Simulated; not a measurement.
# BaCd2: one candidate structure, part 2 of 3

Aim: relax BaCd2 from this start, rutile type (P4_2/mnm, No. 136), and see where it ends.

DFT PBE, scalar-relativistic, plane waves, PAW.

## Step 3: Rough relaxation on the coarse mesh

Edit input.yaml of step 2 so:

```diff
@@ -25 +25,6 @@
   eigenvalues: true
+relax:
+  adjacent_minimum: "off"
+  f_tol: 0.04
+  max_steps: 70
+  cell: { stress_tol: 0.4 }
```

Launch:

```
> dft run input.yaml --threads 1 --pin off --max-ram 2560MiB --backend cpu --events-out ev --progress --plain --runs-dir out
```

Output:

```text
Warning: RAYON_NUM_THREADS=1 ignored (pool sized by the plan → 1); use --threads N
Engine: dft, aarch64-unknown-linux-gnu
Pseudopotentials: kind: paw
Pseudopotential: Ba, paw, valence charge 10, recommended cutoff 420 eV (normal), Ba.paw
Pseudopotential: Cd, paw, valence charge 20, recommended cutoff 420 eV (normal), Cd.paw
Functional definition: PBE
  parameter kappa = 0.804
  parameter beta = 0.06672455060314922
  exchange = pbe_x(kappa = kappa, mu = beta*pi^2/3)
  correlation = pbe_c(beta = beta)
Crystal: 6 atoms, lattice volume = 198.209 Å³
Basis set: ecut = 420 eV, 3879 PW (Γ), exchange–correlation on 96×96×60 points (8 copies of the dense FFT grid, shifted against one another)
Bands: 60, of which v1, the nominal top of the filled ones, is band 50 counted from 1 (49 counted from 0)
Symmetry: 16 space group operations
Space group: P42/mnm (ITA 136), of the structure as read, at distance tolerance 5.8e-5 Å
k-points: 18 of 64
Non-local potential: Ba, projectors of the file, l = 0: 3, l = 1: 2, l = 2: 2, l = 3: 2
Non-local potential: Cd, projectors of the file, l = 0: 3, l = 1: 2, l = 2: 2, l = 3: 1
PAW form: soft (Blöchl's): semilocal exchange-correlation on the pseudo side does not see the compensation charge
PAW one-centre angular grid: Ba, 194 points (default); XC on 64 Gauss nodes
PAW one-centre angular grid: Cd, 590 points (default); XC on 64 Gauss nodes
Initial density: superposition of atomic densities (neutral atoms: chi_scale 0, normalization atom), corrected by the library's trained network
Initial wavefunctions: pseudopotential atomic-orbital guess
Functional: x = pbe(κ = 0.804, μ = 0.2195149727645171), c = pbe(β = 0.06672455060314922)
SCF iter   1: F=—  HF=-44911.177572 eV  |F-HF|=—  |Δ(HF+E_count)|=         —  Δρ=2.09e-3  dr2=9.62e-3  ethr=1.77e-3  ⟨swp⟩=9.1  Hψ=5123  notcnv=0
preconditioner: auto → LDOS  [insulator: Δε(μ)=0.126 eV  Ē_g=10.873 eV  σ=0.100 eV  W_gap=0.60  n_scr=46 (ndim 8)  ℏωp=21.1 eV  f_vac=0.044  D(μ)=3.36/eV (n_scr^D=18)  ε∞_Penn≈4.8  β→1.0]
SCF iter   2: F=—  HF=-44911.180021 eV  |F-HF|=—  |Δ(HF+E_count)|=   2.45e-3  Δρ=1.80e-3  dr2=5.96e-3  ethr=9.62e-6  ⟨swp⟩=2.9  Hψ=2188  notcnv=0  defer=1
SCF iter   3: F=—  HF=-44911.178392 eV  |F-HF|=—  |Δ(HF+E_count)|=   1.63e-3  Δρ=5.74e-4  dr2=5.53e-4  ethr=5.96e-6  ⟨swp⟩=2.1  Hψ=1905  notcnv=0  defer=1
SCF iter   4: F=—  HF=-44911.178357 eV  |F-HF|=—  |Δ(HF+E_count)|=   3.46e-5  Δρ=1.30e-4  dr2=4.75e-5  ethr=5.53e-7  ⟨swp⟩=2.0  Hψ=1916  notcnv=0  defer=1
SCF iter   5: F=—  HF=-44911.178350 eV  |F-HF|=—  |Δ(HF+E_count)|=   6.67e-6  Δρ=5.59e-5  dr2=5.61e-6  ethr=4.75e-8  ⟨swp⟩=2.2  Hψ=1920  notcnv=0  defer=1
SCF iter   6: F=—  HF=-44911.178352 eV  |F-HF|=—  |Δ(HF+E_count)|=   1.23e-6  Δρ=1.16e-5  dr2=3.26e-7  ethr=5.61e-9  ⟨swp⟩=2.0  Hψ=1912  notcnv=0  defer=1
SCF iter   7: F=-44911.178352 eV  HF=-44911.178352 eV  |F-HF|=1.46e-9  |Δ(HF+E_count)|=   2.28e-7  Δρ=3.30e-6  dr2=1.33e-8  ethr=1.00e-10  ⟨swp⟩=10.2  Hψ=5261  notcnv=0
SCF 1 converged in 7 iterations: F = -44911.178352 eV  dr2 = 1.33e-8
relax step   1: F+E_penalty+E_count = -44911.17835186 eV  Δ(F+E_penalty+E_count) = +0.000e0 eV  max|allowed force component| = 5.859e-1 eV/Å  Δτ_max = 0.0000 Å  P = +14.394 GPa  Ω = 198.209 Å³  (7 SCF iters, dr2 threshold 1.00e-7 eV, accepted)
Crystal: 6 atoms, lattice volume = 220.735 Å³
Basis set: ecut = 420 eV, 4323 PW (Γ), exchange–correlation on 96×96×60 points (8 copies of the dense FFT grid, shifted against one another)
Initial density: handed on by an earlier stage of this run
Initial wavefunctions: those handed on with the density
iter 1 solved again at ethr=1.06e-4 eV; its pass at ethr=3.10e-3 eV (dr2=1.06e-1 eV) is discarded
SCF iter   1: F=—  HF=-44912.950391 eV  |F-HF|=—  |Δ(HF+E_count)|=         —  Δρ=5.12e-3  dr2=1.08e-1  ethr=1.06e-4  ⟨swp⟩=2.0  Hψ=6287  notcnv=0
preconditioner: auto → LDOS  [metal: Δε(μ)=0.007 eV  Ē_g=10.708 eV  σ=0.100 eV  W_gap=0.04  n_scr=46 (ndim 8)  ℏωp=20.0 eV  f_vac=0.065  D(μ)=3.60/eV (n_scr^D=18)  β→1.0]
SCF iter   2: F=—  HF=-44912.940650 eV  |F-HF|=—  |Δ(HF+E_count)|=   9.74e-3  Δρ=6.81e-3  dr2=8.18e-2  ethr=1.06e-4  ⟨swp⟩=2.7  Hψ=2186  notcnv=0
SCF iter   3: F=—  HF=-44912.915888 eV  |F-HF|=—  |Δ(HF+E_count)|=   2.48e-2  Δρ=1.68e-3  dr2=6.50e-3  ethr=8.18e-5  ⟨swp⟩=2.1  Hψ=2079  notcnv=0  defer=2
SCF iter   4: F=—  HF=-44912.913796 eV  |F-HF|=—  |Δ(HF+E_count)|=   2.09e-3  Δρ=2.86e-4  dr2=3.92e-4  ethr=6.50e-6  ⟨swp⟩=3.0  Hψ=2246  notcnv=0  defer=2
SCF iter   5: F=—  HF=-44912.913808 eV  |F-HF|=—  |Δ(HF+E_count)|=   1.21e-5  Δρ=1.24e-4  dr2=2.94e-5  ethr=3.92e-7  ⟨swp⟩=2.2  Hψ=1976  notcnv=0  defer=2
SCF iter   6: F=—  HF=-44912.913808 eV  |F-HF|=—  |Δ(HF+E_count)|=   4.13e-7  Δρ=4.36e-5  dr2=4.27e-6  ethr=2.94e-8  ⟨swp⟩=2.2  Hψ=2016  notcnv=0  defer=2
SCF iter   7: F=-44912.913807 eV  HF=-44912.913807 eV  |F-HF|=1.14e-7  |Δ(HF+E_count)|=   6.96e-7  Δρ=8.39e-6  dr2=1.42e-7  ethr=6.00e-10  ⟨swp⟩=7.8  Hψ=6217  notcnv=0
SCF 2 converged in 7 iterations: F = -44912.913807 eV  dr2 = 1.42e-7
relax step   2: F+E_penalty+E_count = -44912.91380743 eV  Δ(F+E_penalty+E_count) = -1.735e0 eV  max|allowed force component| = 8.476e-2 eV/Å  Δτ_max = 0.0414 Å  P = +8.583 GPa  Ω = 220.735 Å³  energy of the carried Pulay correction = -3.882e-3 eV  (7 SCF iters, dr2 threshold 6.00e-7 eV, accepted)
Crystal: 6 atoms, lattice volume = 246.189 Å³
Basis set: ecut = 420 eV, 4751 PW (Γ), exchange–correlation on 96×96×60 points (8 copies of the dense FFT grid, shifted against one another)
iter 1 solved again at ethr=1.13e-4 eV; its pass at ethr=3.10e-3 eV (dr2=1.13e-1 eV) is discarded
SCF iter   1: F=—  HF=-44914.019780 eV  |F-HF|=—  |Δ(HF+E_count)|=         —  Δρ=4.51e-3  dr2=1.15e-1  ethr=1.13e-4  ⟨swp⟩=2.2  Hψ=6792  notcnv=0
preconditioner: auto → LDOS  [metal: Δε(μ)=0.057 eV  Ē_g=10.494 eV  σ=0.100 eV  W_gap=0.30  n_scr=46 (ndim 8)  ℏωp=18.9 eV  f_vac=0.088  D(μ)=4.91/eV (n_scr^D=30)  β→1.0]
SCF iter   2: F=—  HF=-44914.007315 eV  |F-HF|=—  |Δ(HF+E_count)|=   1.25e-2  Δρ=6.27e-3  dr2=8.49e-2  ethr=1.13e-4  ⟨swp⟩=3.2  Hψ=2232  notcnv=0
SCF iter   3: F=—  HF=-44913.982853 eV  |F-HF|=—  |Δ(HF+E_count)|=   2.45e-2  Δρ=1.34e-3  dr2=6.37e-3  ethr=8.49e-5  ⟨swp⟩=2.1  Hψ=2084  notcnv=0
SCF iter   4: F=—  HF=-44913.981050 eV  |F-HF|=—  |Δ(HF+E_count)|=   1.80e-3  Δρ=5.66e-4  dr2=1.15e-3  ethr=6.37e-6  ⟨swp⟩=2.9  Hψ=2199  notcnv=0
SCF iter   5: F=—  HF=-44913.980867 eV  |F-HF|=—  |Δ(HF+E_count)|=   1.84e-4  Δρ=2.07e-4  dr2=1.35e-4  ethr=1.15e-6  ⟨swp⟩=2.2  Hψ=1980  notcnv=0
SCF iter   6: F=—  HF=-44913.981276 eV  |F-HF|=—  |Δ(HF+E_count)|=   4.09e-4  Δρ=6.73e-5  dr2=9.75e-6  ethr=1.35e-7  ⟨swp⟩=2.1  Hψ=1913  notcnv=0
SCF iter   7: F=—  HF=-44913.981282 eV  |F-HF|=—  |Δ(HF+E_count)|=   6.27e-6  Δρ=1.78e-5  dr2=7.38e-7  ethr=9.75e-9  ⟨swp⟩=2.0  Hψ=1957  notcnv=0
SCF iter   8: F=-44913.981282 eV  HF=-44913.981282 eV  |F-HF|=2.07e-9  |Δ(HF+E_count)|=   2.38e-7  Δρ=4.53e-6  dr2=4.24e-8  ethr=6.00e-10  ⟨swp⟩=8.9  Hψ=5851  notcnv=0
SCF 3 converged in 8 iterations: F = -44913.981282 eV  dr2 = 4.24e-8
relax step   3: F+E_penalty+E_count = -44913.98128211 eV  Δ(F+E_penalty+E_count) = -1.067e0 eV  max|allowed force component| = 1.417e-4 eV/Å  Δτ_max = 0.0139 Å  P = +4.749 GPa  Ω = 246.189 Å³  energy of the carried Pulay correction = -7.799e-3 eV  (8 SCF iters, dr2 threshold 6.00e-7 eV, accepted)
[... from here on, the SCF cycles and remarks between the steps are left out ...]
relax step   4: F+E_penalty+E_count = -44914.53013325 eV  Δ(F+E_penalty+E_count) = -5.489e-1 eV  max|allowed force component| = 3.898e-2 eV/Å  Δτ_max = 0.0258 Å  P = +2.256 GPa  Ω = 269.633 Å³  energy of the carried Pulay correction = -1.103e-2 eV  (8 SCF iters, dr2 threshold 6.00e-7 eV, accepted)
relax step   5: F+E_penalty+E_count = -44914.73454388 eV  Δ(F+E_penalty+E_count) = -2.044e-1 eV  max|allowed force component| = 5.778e-2 eV/Å  Δτ_max = 0.0415 Å  P = +0.297 GPa  Ω = 288.846 Å³  energy of the carried Pulay correction = -1.346e-2 eV  (8 SCF iters, dr2 threshold 6.00e-7 eV, accepted)
relax step   6: F+E_penalty+E_count = -44914.75538369 eV  Δ(F+E_penalty+E_count) = -2.084e-2 eV  max|allowed force component| = 6.187e-2 eV/Å  Δτ_max = 0.0353 Å  P = -0.386 GPa  Ω = 292.879 Å³  energy of the carried Pulay correction = -1.395e-2 eV  (7 SCF iters, dr2 threshold 6.00e-7 eV, accepted)
relax step   7: F+E_penalty+E_count = -44914.77721952 eV  Δ(F+E_penalty+E_count) = -2.184e-2 eV  max|allowed force component| = 5.602e-2 eV/Å  Δτ_max = 0.0420 Å  P = -0.553 GPa  Ω = 290.197 Å³  energy of the carried Pulay correction = -1.362e-2 eV  (7 SCF iters, dr2 threshold 2.39e-7 eV, accepted)
relax step   8: F+E_penalty+E_count = -44914.84544258 eV  Δ(F+E_penalty+E_count) = -6.822e-2 eV  max|allowed force component| = 4.803e-3 eV/Å  Δτ_max = 0.1458 Å  P = -0.678 GPa  Ω = 273.767 Å³  energy of the carried Pulay correction = -1.157e-2 eV  (7 SCF iters, dr2 threshold 6.00e-7 eV, accepted)
relax step   9: F+E_penalty+E_count = -44914.85655526 eV  Δ(F+E_penalty+E_count) = -1.111e-2 eV  max|allowed force component| = 6.857e-2 eV/Å  Δτ_max = 0.0442 Å  P = +0.044 GPa  Ω = 263.046 Å³  energy of the carried Pulay correction = -1.016e-2 eV  (6 SCF iters, dr2 threshold 6.00e-7 eV, accepted)
relax step  10: F+E_penalty+E_count = -44914.85937703 eV  Δ(F+E_penalty+E_count) = -2.822e-3 eV  max|allowed force component| = 1.598e-3 eV/Å  Δτ_max = 0.0448 Å  P = +0.142 GPa  Ω = 265.971 Å³  energy of the carried Pulay correction = -1.055e-2 eV  (6 SCF iters, dr2 threshold 2.94e-7 eV, accepted)
relax step  11: F+E_penalty+E_count = -44914.86154223 eV  Δ(F+E_penalty+E_count) = -2.165e-3 eV  max|allowed force component| = 4.815e-3 eV/Å  Δτ_max = 0.0114 Å  P = -0.038 GPa  Ω = 264.875 Å³  energy of the carried Pulay correction = -1.040e-2 eV  (5 SCF iters, dr2 threshold 4.83e-7 eV, accepted)
relax step  12: F+E_penalty+E_count = -44915.24141431 eV  Δ(F+E_penalty+E_count) = -3.799e-1 eV  max|allowed force component| = 1.998e-3 eV/Å  Δτ_max = 0.0000 Å  P = +2.080 GPa  Ω = 264.875 Å³  stress off target by 5.29e0 GPa  SCF on the basis re-selected at this cell (its energy is not comparable with the rows above)  (7 SCF iters)
relax step  13: F+E_penalty+E_count = -44915.52982500 eV  Δ(F+E_penalty+E_count) = -2.884e-1 eV  max|allowed force component| = 3.174e-2 eV/Å  Δτ_max = 0.0523 Å  P = +1.601 GPa  Ω = 266.747 Å³  energy of the carried Pulay correction = -2.473e-4 eV  (6 SCF iters, dr2 threshold 6.00e-7 eV, accepted)
relax step  14: F+E_penalty+E_count = -44915.74605329 eV  Δ(F+E_penalty+E_count) = -2.162e-1 eV  max|allowed force component| = 2.564e-2 eV/Å  Δτ_max = 0.0392 Å  P = +0.972 GPa  Ω = 275.133 Å³  energy of the carried Pulay correction = -1.327e-3 eV  (7 SCF iters, dr2 threshold 6.00e-7 eV, accepted)
relax step  15: F+E_penalty+E_count = -44915.88752694 eV  Δ(F+E_penalty+E_count) = -1.415e-1 eV  max|allowed force component| = 2.504e-2 eV/Å  Δτ_max = 0.0396 Å  P = +0.724 GPa  Ω = 278.349 Å³  energy of the carried Pulay correction = -1.745e-3 eV  (7 SCF iters, dr2 threshold 6.00e-7 eV, accepted)
relax step  16: F+E_penalty+E_count = -44915.94851646 eV  Δ(F+E_penalty+E_count) = -6.099e-2 eV  max|allowed force component| = 1.338e-2 eV/Å  Δτ_max = 0.0096 Å  P = +0.024 GPa  Ω = 290.577 Å³  energy of the carried Pulay correction = -3.309e-3 eV  (7 SCF iters, dr2 threshold 6.00e-7 eV, accepted)
relax step  17: F+E_penalty+E_count = -44915.93136034 eV  Δ(F+E_penalty+E_count) = +1.716e-2 eV  max|allowed force component| = 1.716e-1 eV/Å  Δτ_max = 0.0370 Å  P = +0.224 GPa  Ω = 287.230 Å³  energy of the carried Pulay correction = -2.887e-3 eV  (8 SCF iters, rejected (line search))
relax step  18: F+E_penalty+E_count = -44915.95025548 eV  Δ(F+E_penalty+E_count) = -1.739e-3 eV  max|allowed force component| = 2.173e-2 eV/Å  Δτ_max = 0.0003 Å  P = +0.013 GPa  Ω = 289.785 Å³  energy of the carried Pulay correction = -3.210e-3 eV  (8 SCF iters, accepted)
relax step  19: F+E_penalty+E_count = -44915.97097182 eV  Δ(F+E_penalty+E_count) = -2.072e-2 eV  max|allowed force component| = 2.173e-2 eV/Å  Δτ_max = 0.0000 Å  P = +0.162 GPa  Ω = 289.785 Å³  stress off target by 4.05e-1 GPa  SCF on the basis re-selected at this cell (its energy is not comparable with the rows above)  (6 SCF iters)
relax step  20: F+E_penalty+E_count = -44915.97574186 eV  Δ(F+E_penalty+E_count) = -4.770e-3 eV  max|allowed force component| = 2.170e-5 eV/Å  Δτ_max = 0.0092 Å  P = +0.027 GPa  Ω = 293.588 Å³  energy of the carried Pulay correction = -4.656e-4 eV  (6 SCF iters, dr2 threshold 4.11e-7 eV, accepted)
iter 1 solved again at ethr=2.41e-7 eV; its pass at ethr=3.10e-3 eV (dr2=2.41e-4 eV) is discarded
SCF iter   1: F=—  HF=-44915.976284 eV  |F-HF|=—  |Δ(HF+E_count)|=         —  Δρ=2.47e-5  dr2=3.93e-7  ethr=2.41e-7  ⟨swp⟩=4.0  Hψ=8006  notcnv=0
preconditioner: auto → LDOS  [metal: Δε(μ)=0.029 eV  Ē_g=10.133 eV  σ=0.100 eV  W_gap=0.16  n_scr=56 (ndim 8)  ℏωp=17.3 eV  f_vac=0.089  D(μ)=6.33/eV (n_scr^D=32)  β→1.0]
SCF iter   2: F=—  HF=-44915.976214 eV  |F-HF|=—  |Δ(HF+E_count)|=   6.97e-5  Δρ=1.22e-5  dr2=2.86e-7  ethr=3.93e-10  ⟨swp⟩=3.0  Hψ=2248  notcnv=0
SCF iter   3: F=—  HF=-44915.976214 eV  |F-HF|=—  |Δ(HF+E_count)|=   6.88e-8  Δρ=6.34e-6  dr2=9.10e-8  ethr=2.86e-10  ⟨swp⟩=2.0  Hψ=1984  notcnv=0
SCF iter   4: F=—  HF=-44915.976214 eV  |F-HF|=—  |Δ(HF+E_count)|=   2.19e-8  Δρ=1.95e-6  dr2=9.80e-9  ethr=9.10e-11  ⟨swp⟩=2.0  Hψ=1814  notcnv=0
SCF iter   5: F=-44915.976214 eV  HF=-44915.976214 eV  |F-HF|=3.06e-10  |Δ(HF+E_count)|=  9.31e-10  Δρ=5.33e-7  dr2=7.02e-10  ethr=3.84e-12  ⟨swp⟩=7.1  Hψ=4666  notcnv=0
SCF 21 converged in 5 iterations: F = -44915.976214 eV  dr2 = 7.02e-10
relax step  21: F+E_penalty+E_count = -44915.97621440 eV  Δ(F+E_penalty+E_count) = -4.725e-4 eV  max|allowed force component| = 1.536e-5 eV/Å  Δτ_max = 0.0000 Å  P = +0.026 GPa  Ω = 293.588 Å³  stress off target by 1.22e-1 GPa  SCF on the basis re-selected at this cell (its energy is not comparable with the rows above)  (5 SCF iters)
basis re-selected at this cell: Δ(F+E_penalty+E_count) = -4.725e-4 eV, ΔP = -0.001 GPa vs the last step (what re-selecting the basis moved, of the pressure what is left beyond the Pulay correction that the steps carried, after the strain that the cell walked since its last selection, with what the two solves' SCF thresholds leave and, on support functions, any second-order correction that the steps lacked; it is no measure of the basis error at this ecutwfc). This SCF's stress stands 1.22e-1 GPa from its target on what of the cell is left free (relax.cell.stress_tol is 4.00e-1 GPa) and its largest allowed force component is 1.54e-5 eV/Å (relax.f_tol is 4.00e-2 eV/Å): within both
SCF converged after 5 iterations
Free energy (F): -44915.976214 eV
Harris-Foulkes:  -44915.976214 eV  (|F-HF|=3.06e-10)
Internal energy: -44915.944553 eV  (E = F + TS)
E sigma→0 (E₀):  -44915.960384 eV
Entropy (-TS):   -0.031661 eV (-5.277 meV/atom)
Fermi energy:    5.757905 eV
--- Per-component energies (eV) ---
  E_band       = -2441.687602
  E_kinetic    = 2354.004286
  E_local      = -18999.577050  (includes V_loc(G=0)·N_el)
  E_nonlocal   = 239.030004
  E_hartree    = 8671.700691
  E_xc         = -1039.259288
  E_vxc        = -1152.233446  (∫ρ·V_xc dr)
  E_paw        = -26779.788118  (= ΣΔE_a)
  E_vpaw       = -2226.315440  (= ΣTr[D̂ρ^β])
  E_aug_tail   = 0.000049  (compensation charges beyond the density's cutoff)
  E_ewald      = -9362.055128
  E_smearing   = -0.031661  (= −TS)
  E_closure    = -0.000000  (closes the sum)
  Σ components = -44915.976214   (vs F -44915.976214, Δ=0.00e0)
--- Forces (eV/Å), atoms counted from 1 ---
  atom   1  Ba     0.00000000    -0.00000000     0.00000000
  atom   2  Ba     0.00000000    -0.00000000     0.00000000
  atom   3  Cd    -0.00001536    -0.00001536     0.00000000
  atom   4  Cd     0.00001536    -0.00001536     0.00000000
  atom   5  Cd     0.00001536     0.00001536     0.00000000
  atom   6  Cd    -0.00001536     0.00001536     0.00000000
  max |Σ_I F_I| component: 1.39e-17 eV/Å
--- Stress (GPa, compression-positive) ---
       -0.022515       0.000000       0.000000
        0.000000      -0.022515       0.000000
        0.000000       0.000000       0.121911
  P = ⅓ Tr σ = 0.0256 GPa (0.256 kbar)
--- Band table (eV; the first three rows and the last of 18) ---
  k-point 0: bands = ["-97.1130", "-97.1130", "-97.1109", "-97.1109", "-58.2018", "-58.2017", "-58.1800", "-58.1800", "-58.1774", "-58.1774", "-58.1699", "-58.1699", "-58.1192", "-58.1192", "-58.1166", "-58.1166", "-23.0986", "-23.0968", "-8.3381", "-8.3294", "-8.3294", "-8.3290", "-8.2984", "-8.2984", "-3.4828", "-3.4818", "-3.1932", "-3.1909", "-3.1203", "-3.1203", "-2.9837", "-2.9681", "-2.9490", "-2.9490", "-2.9052", "-2.9052", "-2.9033", "-2.8648", "-2.8331", "-2.8331", "-2.7630", "-2.7626", "-2.6503", "-2.6503", "0.7813", "1.8349", "4.2412", "4.2412", "5.5560", "5.5990", "5.7186", "6.0760", "6.4331", "6.4331", "7.4984", "7.4984", "7.8657", "7.9199", "8.2623", "8.3628"]
  k-point 1: bands = ["-97.1130", "-97.1130", "-97.1109", "-97.1109", "-58.2018", "-58.2018", "-58.1800", "-58.1800", "-58.1774", "-58.1774", "-58.1699", "-58.1699", "-58.1192", "-58.1192", "-58.1166", "-58.1166", "-23.0982", "-23.0970", "-8.3448", "-8.3384", "-8.3273", "-8.3273", "-8.2976", "-8.2976", "-3.4825", "-3.4818", "-3.2194", "-3.2177", "-3.1215", "-3.1215", "-2.9617", "-2.9460", "-2.9443", "-2.9443", "-2.9156", "-2.9156", "-2.8987", "-2.8717", "-2.8349", "-2.8349", "-2.7623", "-2.7618", "-2.6523", "-2.6523", "1.0515", "1.9149", "4.1248", "4.1248", "5.2179", "5.8166", "5.8623", "6.0347", "6.2775", "6.2775", "7.0796", "7.3165", "7.9634", "7.9634", "8.1409", "8.1981"]
  k-point 2: bands = ["-97.1130", "-97.1130", "-97.1109", "-97.1109", "-58.2018", "-58.2018", "-58.1800", "-58.1800", "-58.1774", "-58.1774", "-58.1699", "-58.1699", "-58.1192", "-58.1192", "-58.1166", "-58.1166", "-23.0975", "-23.0975", "-8.3496", "-8.3496", "-8.3253", "-8.3253", "-8.2966", "-8.2966", "-3.4820", "-3.4820", "-3.2410", "-3.2410", "-3.1227", "-3.1227", "-2.9422", "-2.9422", "-2.9359", "-2.9359", "-2.9230", "-2.9230", "-2.8864", "-2.8864", "-2.8372", "-2.8372", "-2.7613", "-2.7613", "-2.6541", "-2.6541", "1.6501", "1.6501", "4.0253", "4.0253", "5.4861", "5.4861", "6.1374", "6.1374", "6.1405", "6.1405", "6.4379", "6.4379", "7.9354", "7.9354", "9.0970", "9.0970"]
  k-point 17: bands = ["-97.1130", "-97.1130", "-97.1109", "-97.1109", "-58.2018", "-58.2018", "-58.1800", "-58.1800", "-58.1774", "-58.1774", "-58.1699", "-58.1699", "-58.1192", "-58.1192", "-58.1166", "-58.1166", "-23.0975", "-23.0975", "-8.3492", "-8.3492", "-8.3277", "-8.3277", "-8.2984", "-8.2984", "-3.4830", "-3.4830", "-3.2401", "-3.2401", "-3.1254", "-3.1254", "-2.9506", "-2.9506", "-2.9278", "-2.9278", "-2.9261", "-2.9261", "-2.8813", "-2.8813", "-2.8383", "-2.8383", "-2.7557", "-2.7557", "-2.6600", "-2.6600", "1.9908", "1.9908", "3.5507", "3.5507", "5.1614", "5.1614", "5.1855", "5.1855", "6.4993", "6.4993", "8.1886", "8.1886", "8.2029", "8.2029", "9.0358", "9.0358"]
--- Relaxed structure (18 steps of the walk, 17 accepted, 3 SCFs on fresh bases) ---
  F+E_penalty+E_count = -44915.97621440 eV   max|allowed force component| = 1.536e-5 eV/Å   (the final SCF, on the basis selected at the relaxed cell)
  cell:  # Å, volume = 293.5881 Å³
    - [6.723301860910988, -1.226549793504566e-33, 0.0]
    - [-4.794694647336031e-33, 6.723301860910988, 0.0]
    - [0.0, 0.0, 6.494910592545467]
  atoms:
    - { symbol: Ba, position: [-2.853832231433063e-18, 5.132214118427101e-19, 0.0] }
    - { symbol: Ba, position: [0.49999999999999994, 0.49999999999999994, 0.49999999999999994] }
    - { symbol: Cd, position: [0.350335278037819, 0.35033527803781894, 0.0] }
    - { symbol: Cd, position: [0.149664721962181, 0.850335278037819, 0.49999999999999994] }
    - { symbol: Cd, position: [0.6496647219621807, 0.6496647219621807, 0.0] }
    - { symbol: Cd, position: [0.850335278037819, 0.149664721962181, 0.49999999999999994] }
```

Wall time 6.2 min (1 thread of Arm Neoverse V1, shared host); peak memory 0.61 GiB.

Relaxation path:

| step | E - E(step 1) (eV/cell) | largest force component (eV/Å) | pressure (GPa) | volume (Å³) |
| --- | --- | --- | --- | --- |
| 1 | 0.0000 | 0.5859 | 14.39 | 198.21 |
| 2 | -1.7355 | 0.0848 | 8.58 | 220.73 |
| 3 | -2.8029 | 0.0001 | 4.75 | 246.19 |
| 4 | -3.3518 | 0.0390 | 2.26 | 269.63 |
| 5 | -3.5562 | 0.0578 | 0.30 | 288.85 |
| 6 | -3.5770 | 0.0619 | -0.39 | 292.88 |
| 7 | -3.5989 | 0.0560 | -0.55 | 290.20 |
| 8 | -3.6671 | 0.0048 | -0.68 | 273.77 |
| 9 | -3.6782 | 0.0686 | 0.04 | 263.05 |
| 10 | -3.6810 | 0.0016 | 0.14 | 265.97 |
| 11 | -3.6832 | 0.0048 | -0.04 | 264.87 |
| 12 | -4.0631 | 0.0020 | 2.08 | 264.87 |
| 13 | -4.3515 | 0.0317 | 1.60 | 266.75 |
| 14 | -4.5677 | 0.0256 | 0.97 | 275.13 |
| 15 | -4.7092 | 0.0250 | 0.72 | 278.35 |
| 16 | -4.7702 | 0.0134 | 0.02 | 290.58 |
| 17 | -4.7530 | 0.1716 | 0.22 | 287.23 |
| 18 | -4.7719 | 0.0217 | 0.01 | 289.78 |
| 19 | -4.7926 | 0.0217 | 0.16 | 289.78 |
| 20 | -4.7974 | 0.0000 | 0.03 | 293.59 |
| 21 | -4.7979 | 0.0000 | 0.03 | 293.59 |

Step 1 is the start. Steps 12, 19, 21 each repeat the geometry before them on a plane-wave basis chosen anew, so the energy can jump there without any move. Step 17 was tried and not accepted.

|  | before | after | change |
| --- | --- | --- | --- |
| a (Å) | 6.751 | 6.723 | -0.4 % |
| b (Å) | 6.751 | 6.723 | -0.4 % |
| c (Å) | 4.349 | 6.495 | +49.4 % |
| volume (Å³/atom) | 33.03 | 48.93 | +48.1 % |
| shortest distance (Å) | 2.856 | 2.846 | -0.4 % |
| space group (0.01 Å) | P4_2/mnm | P4_2/mnm | same |

The run keeps the 16 symmetry operations of the start, so it could not have lowered the symmetry.

(Continued in part 3 of 3.)
